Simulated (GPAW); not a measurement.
# MoSe (P3m1) in GPAW: notebook

The runs below take MoSe through band structure, with LDA.

All numbers are computed with GPAW 26.7.0; they aren't measurements. Logs are shortened: lines on timing, memory, paths and dates and some standing lists are left out, and cuts for length are marked. The log counts tension as positive stress, the text compression.

## (1) The structure

It takes space group P3m1 (No. 156, trigonal). The conventional cell has a = 3.471 Å, b = 3.471 Å, c = 4.373 Å, α = 90.00°, β = 90.00°, γ = 120.00°. Mo (site symmetry 3m) is surrounded by 3 Se at 2.04 Å. Around Se (site symmetry 3m) lie 3 Mo at 2.04 Å.

The cell was built by a generator and needn't be a form met in nature.

## (2) Band structure, LDA

File run.py:

```python
from ase.dft.bandgap import bandgap
from ase.io import read, write
from ase.units import GPa
from gpaw import GPAW, PW

atoms = read('MoSe.xyz')

calc = GPAW(mode=PW(600),
            xc='LDA',
            kpts={'size': (9, 9, 6), 'gamma': True},
            occupations={'name': 'fermi-dirac', 'width': 0.05},
            nbands=20,
            convergence={'density': 1e-05, 'energy': 1e-05},
            maxiter=150,
            txt='gpaw.txt')
atoms.calc = calc
energy = atoms.get_potential_energy()
forces = atoms.get_forces()
stress = atoms.get_stress()
calc.write('gs.gpw')
write('result.traj', atoms)
print(f'Energy: {energy:.6f} eV')
print('Forces (eV/A):')
print(forces.round(4))
print('Stress (GPa):', (stress / GPa).round(3))
print('Fermi level:', round(calc.get_fermi_level(), 4), 'eV')
print(f'Gap: {bandgap(calc)[0]:.4f} eV, direct: {bandgap(calc, direct=True)[0]:.4f} eV')

path = atoms.cell.bandpath('GMKGALHA,LM,KH', npoints=100, eps=1e-4)
bs_calc = calc.fixed_density(kpts=path, symmetry='off', nbands=32,
                             convergence={'bands': 'CBM+6.0', 'eigenstates': 1e-6}, txt='bands.txt')
bs = bs_calc.band_structure()
bs.write('bs.json')
print(f'Gap on the path: {bandgap(bs_calc)[0]:.4f} eV')
```

File MoSe.xyz:

```xyz
2
Lattice="3.4706685925 0.0000000000 0.0000000000 -1.7353342963 3.0056871692 0.0000000000 0.0000000000 0.0000000000 4.3727953400" Properties=species:S:1:pos:R:3 pbc="T T T"
Mo     1.7353343136      1.0018957130      0.1112638097
Se     0.0000000175      2.0037914360      0.5178722073
```

Potentials or basis: the program's PAW data sets (release 1.2.1) made for this functional, pw.

On the command line:

```sh
> OMP_NUM_THREADS=1 python run.py
```

gpaw.txt:

```text
__  _  _
 | _ |_)|_||  |
 |__||  | ||/\| - 26.7.0

Input parameters:
  mode=PW(ecut=600.0),
  convergence={'density': 1e-05, 'energy': 1e-05},
  kpts=MonkhorstPack(size=(9, 9, 6), gamma=True),
  maxiter=150,
  nbands=20,
  occupations=Occupations(name='fermi-dirac', width=0.05),
  xc=XC(name='LDA')

Diagonalizing LCAO Hamiltonian
Converting LCAO to pw mode

        Se

           Mo

Atoms  # Å, Bohr magnetons
|   | symbol |        x |        y |        z |    initial magnetic moments |
|---|--------|----------|----------|----------|-----------------------------|
| 0 |     Mo | 1.735334 | 1.001896 | 0.111264 | ( 0.0000,  0.0000,  0.0000) |
| 1 |     Se | 0.000000 | 2.003791 | 0.517872 | ( 0.0000,  0.0000,  0.0000) |

Unit cell  # Å
| periodic |         x |        y |        z |  lengths |     angles |
|----------|-----------|----------|----------|----------|------------|
|      yes |  3.470669 | 0.000000 | 0.000000 | 3.470669 |  90.000000 |
|      yes | -1.735334 | 3.005687 | 0.000000 | 3.470669 |  90.000000 |
|      yes |  0.000000 | 0.000000 | 4.372795 | 4.372795 | 120.000000 |

Number of symmetries: 6
Symmetry operations  # r_c * U_cc + t_c -> r_c
|   | kind |            matrix            |
|---|------|------------------------------|
| 0 |  σ   |  1, 1, 0,  0,-1, 0,  0, 0, 1 |
| 1 |  E   |  1, 0, 0,  0, 1, 0,  0, 0, 1 |
| 2 |  C3  |  0, 1, 0, -1,-1, 0,  0, 0, 1 |
| 3 |  σ   |  0,-1, 0, -1, 0, 0,  0, 0, 1 |
| 4 |  σ   | -1, 0, 0,  1, 1, 0,  0, 0, 1 |
| 5 |  C3  | -1,-1, 0,  1, 0, 0,  0, 0, 1 |

BZ-sampling:
  Number of BZ points: 486
  Number of IBZ points: 62

  Monkhorst-Pack size: [9, 9, 6]
  Monkhorst-Pack shift: [0.0, 0.0, 0.08333333333333333]

K-points  # in reciprocal-cell coordinates
|     |                                coordinates |     weight |
|-----|--------------------------------------------|------------|
|   0 | (  0.00000000,   0.00000000,   0.00000000) | 0.00205761 |
|   1 | (  0.00000000,   0.00000000,   0.16666667) | 0.00411523 |
|   2 | (  0.00000000,   0.00000000,   0.33333333) | 0.00411523 |
|   3 | (  0.00000000,   0.00000000,   0.50000000) | 0.00205761 |
|   4 | (  0.11111111,   0.00000000,  -0.33333333) | 0.01234568 |
|   5 | (  0.11111111,   0.00000000,  -0.16666667) | 0.01234568 |
|   6 | (  0.11111111,   0.00000000,   0.00000000) | 0.01234568 |
|   7 | (  0.11111111,   0.00000000,   0.16666667) | 0.01234568 |
|   8 | (  0.11111111,   0.00000000,   0.33333333) | 0.01234568 |
|   9 | (  0.11111111,   0.00000000,   0.50000000) | 0.01234568 |
| ... |                                            |            |
|  61 | (  0.44444444,   0.44444444,   0.50000000) | 0.01234568 |

Plane wave coefficients: 1538
Cutoff: 600.0 eV

Spin-components: 1 (collinear spins)
Bands:           20
Projectors:      11
Spin-degeneracy: 2
Datatype:        complex128

Parallelization:
  kpt:    1
  domain: 1
  band:   1

Density:
  Valence electrons: 20.0
  Components: 1
  Grid points: [20 20 25]
  Charge: 0.0  # |e|

Potential:
  Grid points: [20 20 25]

species:
  Mo:
    name:    Molybdenum
    Z:       42.0
    valence: 14
    core:    28
    charge:  0.0  # [|e|]
    compensation charges:
      type: gauss
      rc: 0.38  # [Å]
      lmax: 2
    cutoffs:
      filter: 2.16  # [Å]
      core: 1.42  # [Å]
    projectors
    | kind |    occ | energy [eV] | rcut [Å] |
    |------|--------|-------------|----------|
    |   4s |  2.000 |     -64.384 |    1.238 |
    |   5s |  1.000 |      -4.319 |    1.238 |
    |   4p |  6.000 |     -38.595 |    1.296 |
    |   5p |  0.000 |      -1.161 |    1.296 |
    |   4d |  5.000 |      -3.933 |    1.296 |
    |    d |        |      23.278 |    1.296 |

    Using partial waves for Mo as LCAO basis

  Se:
    name:    Selenium
    Z:       34.0
    valence: 6
    core:    28
    charge:  0.0  # [|e|]
    compensation charges:
      type: gauss
      rc: 0.27  # [Å]
      lmax: 2
    cutoffs:
      filter: 1.77  # [Å]
      core: 2.67  # [Å]
    projectors
    | kind |    occ | energy [eV] | rcut [Å] |
    |------|--------|-------------|----------|
    |   4s |  2.000 |     -17.472 |    0.847 |
    |   4p |  4.000 |      -6.656 |    1.005 |
    |    s |        |       9.739 |    0.847 |
    |    p |        |      20.555 |    1.005 |
    |    d |        |       0.000 |    0.847 |

    Using partial waves for Se as LCAO basis

Reference energy: -176036.986678  # eV

eigensolver:
  PPCG
  Converge bands: occupied
  niter=2

density mixing:
  MSR1-Mixer
  Pratt-step length: 0.05
  Maximum mixing coefficient: 0.75
  Old densities: 10
  SVD Regularization: 0.005
  Good broyden scale: 1.0
  Trust region scale: 1.0
  Backstep threshold: 4.0
  History deletion threshold: 6.0
  Fourier metric: weight=20.0, sigma=0.015

occupation numbers:
  Fermi-Dirac:
    width: 0.0500  # eV

poisson solver:
  ecut: 4800.0  # eV

xc functional:
  name: None

convergence criteria:
- Maximum integral of absolute [dens]ity change: 1e-05 electrons / valence electron
- Maximum [total energy] change in last 3 cyles: 1e-05 eV / valence electron
- Maximum integral of absolute [eigenst]ate change: 4e-08 eV^2 / valence electron
maximum number of iterations: 150

SCF iterations
|iter     | |      energy | eigst |  dens |
|---------|-|-------------|-------|-------|
|iter:   1| |  -11.302726 | +0.56 |       |
|iter:   2| |  -11.191470 | -1.53 | -1.15 |
|iter:   3| |  -10.718526 | -1.38 | -1.20 |
|iter:   4| |  -10.706569 | -2.79 | -1.76 |
|iter:   5| |  -10.705914 | -3.46 | -2.17 |
|iter:   6| |  -10.705739 | -4.37 | -2.61 |
|iter:   7| |  -10.705799c| -5.18 | -3.00 |
|iter:   8| |  -10.705797c| -6.30 | -3.68 |
|iter:   9| |  -10.705798c| -7.18 | -4.26 |
|iter:  10| |  -10.705797c| -7.63c| -4.80 |
|iter:  11| |  -10.705798c| -8.30c| -5.42c|

Converged in 11 steps
Energy contributions relative to reference atoms: (reference = -176036.986678)

Energy contributions:
  Kinetic:          80.398878
  Coulomb:         -67.508904
  Zero:             -0.702137
  External:          0.000000
  Xc:              -22.875381
  Entropy:          -0.036507
  Spinorbit:         0.000000
  ----------------------------
  Free energy:     -10.724051
  Extrapolated:    -10.705798

dipole moment: (0.640626, -0.369850, -20.259803)  # |e|*Ang

Fermi level: 6.673
Eigenvalues  # (at kpt = [0.000, 0.000, 0.000])
| band index |      eig [eV] | occ [0-2] |
|------------|---------------|-----------|
|          0 |       -53.321 |     2.000 |
|          1 |       -28.017 |     2.000 |
|          2 |       -28.017 |     2.000 |
|          3 |       -27.361 |     2.000 |
|          4 |        -8.687 |     2.000 |
|          5 |         0.348 |     2.000 |
[... 9 lines left out ...]
|         15 |        18.405 |     0.000 |
|         16 |        18.431 |     0.000 |
|        ... |               |           |
|         19 |        21.891 |     0.000 |

No gap
No difference between direct/indirect transitions

Forces  # eV/Ang
|       x |       y |        z |
|---------|---------|----------|
| 0.00000 | 0.00000 | -5.52799 |  # Mo   0
| 0.00000 | 0.00000 |  5.52798 |  # Se   1

Stress tensor  # eV/Ang^3
|         x |         y |        z |
|-----------|-----------|----------|
| -0.569057 | -0.000000 | 0.000000 |
| -0.000000 | -0.569057 | 0.000000 |
|  0.000000 |  0.000000 | 0.004220 |

# Writing to gs.gpw (mode='')
```

stdout:

```text
Energy: -10.705798 eV
Forces (eV/A):
[[ 0.     0.    -5.528]
 [ 0.     0.     5.528]]
Stress (GPa): [-91.173 -91.173   0.676   0.      0.     -0.   ]
Fermi level: 6.6727 eV
Gap: 0.0000 eV, direct: 0.0000 eV
Gap on the path: 0.0000 eV
```

Wall time 64 s (1 thread of Arm Neoverse V1, shared host); peak memory 0.31 GiB.

Results:

| Item | Value |
| --- | --- |
| Free energy | -10.7241 eV |
| Pressure | 60.6 GPa |
| Largest force | 5.528 eV/Å |
| Band gap along the path | none (metal or under the smearing width) |

Forces in eV/Å, atoms in the order of the input:
```
Mo   0.000  0.000 -5.528
Se   0.000  0.000  5.528
```

Stress tensor (GPa, compression positive):
```
91.17  0.00  0.00
 0.00 91.17  0.00
 0.00  0.00 -0.68
```

Levels at the corners of the path, in eV from the Fermi level:
```
point  band 6  band 7  band 8  band 9  band 10  band 11  band 12  band 13  band 14
    Γ   -6.32   -6.32   -4.52   -0.78     0.14     0.14     4.47     7.16     8.31
    M   -6.33   -4.07   -3.80   -0.65    -0.46     0.00     2.41     2.41     5.55
    K   -4.75   -4.54   -4.54   -2.32    -0.27     0.32     1.73     3.72     7.74
    Γ   -6.32   -6.32   -4.52   -0.78     0.14     0.14     4.47     7.16     8.31
    A   -6.31   -6.31   -5.26    0.01     0.01     0.58     5.09     5.99     8.24
    L   -6.38   -4.48   -3.81   -0.43    -0.13     0.24     2.39     2.53     4.80
    H   -5.08   -4.68   -4.52   -2.35     0.15     0.99     2.33     3.68     4.19
    A   -6.31   -6.31   -5.26    0.01     0.01     0.58     5.09     5.99     8.24
    L   -6.38   -4.48   -3.81   -0.43    -0.13     0.24     2.39     2.53     4.80
    M   -6.33   -4.07   -3.80   -0.65    -0.46     0.00     2.41     2.41     5.55
    K   -4.75   -4.54   -4.54   -2.32    -0.27     0.32     1.73     3.72     7.74
    H   -5.08   -4.68   -4.52   -2.35     0.15     0.99     2.33     3.68     4.19
```

Caveat: the pressure on the cell as given is tens of GPa; forces of over 1 eV/Å show positions far from the minimum, so gaps and moduli don't describe the material at rest.

## (3) Band structure, LDA, spin-orbit coupling, no magnetisation

run.py: that of step 2 with these lines changed.

```diff
@@ -1 +1,2 @@
+import numpy as np
 from ase.dft.bandgap import bandgap
@@ -4,2 +5,3 @@
 from gpaw import GPAW, PW
+from gpaw.spinorbit import soc_eigenstates
 
@@ -34 +36,7 @@
 print(f'Gap on the path: {bandgap(bs_calc)[0]:.4f} eV')
+
+soc = soc_eigenstates(bs_calc, theta=90, phi=0)
+np.savetxt('soc_bands.dat', soc.eigenvalues(), fmt='%.4f')
+mesh = soc_eigenstates('gs.gpw', theta=90, phi=0)
+np.savetxt('soc_mesh.dat', mesh.eigenvalues(), fmt='%.4f')
+print('Fermi level with spin-orbit coupling:', round(mesh.fermi_level, 4), 'eV')
```

MoSe.xyz is that of step 2.

Potentials or basis: the program's PAW data sets (release 1.2.1) made for this functional, pw.

On the command line:

```sh
> OMP_NUM_THREADS=1 python run.py
```

Run time: 65 s. Hardware: 1 thread of Arm Neoverse V1, shared host; peak memory 0.36 GiB.

It converged, with:

| Property | Result |
| --- | --- |
| Free energy | -10.7241 eV |
| Pressure | 60.6 GPa |
| Largest force | 5.528 eV/Å |
| Band gap along the path | none (metal or under the smearing width) |

Forces on the atoms (eV/Å):
```
Mo   0.000  0.000 -5.528
Se   0.000  0.000  5.528
```

Stress tensor (GPa, compression positive):
```
91.17  0.00  0.00
 0.00 91.17  0.00
 0.00  0.00 -0.68
```

Levels at the corners of the path, in eV from the Fermi level:
```csv
point,band 17,band 18,band 19,band 20,band 21,band 22,band 23,band 24
Γ,-0.79,-0.79,0.09,0.09,0.17,0.17,4.47,4.47
M,-0.67,-0.67,-0.46,-0.46,0.00,0.00,2.40,2.40
K,-2.39,-2.27,-0.28,-0.28,0.30,0.33,1.70,1.74
Γ,-0.79,-0.79,0.09,0.09,0.17,0.17,4.47,4.47
A,-0.04,-0.04,0.05,0.05,0.58,0.58,5.09,5.09
L,-0.45,-0.45,-0.13,-0.13,0.25,0.25,2.38,2.38
H,-2.41,-2.30,0.13,0.16,0.98,0.99,2.29,2.37
A,-0.04,-0.04,0.05,0.05,0.58,0.58,5.09,5.09
L,-0.45,-0.45,-0.13,-0.13,0.25,0.25,2.38,2.38
M,-0.67,-0.67,-0.46,-0.46,0.00,0.00,2.40,2.40
K,-2.39,-2.27,-0.28,-0.28,0.30,0.33,1.70,1.74
H,-2.41,-2.30,0.13,0.16,0.98,0.99,2.29,2.37
```

Caveat: the pressure on the cell as given is tens of GPa; spin-orbit coupling was added after a scalar SCF, so levels and gaps hold it while energy, forces, pressure and moments don't; this program's spin-orbit splittings come out too wide for heavy elements.
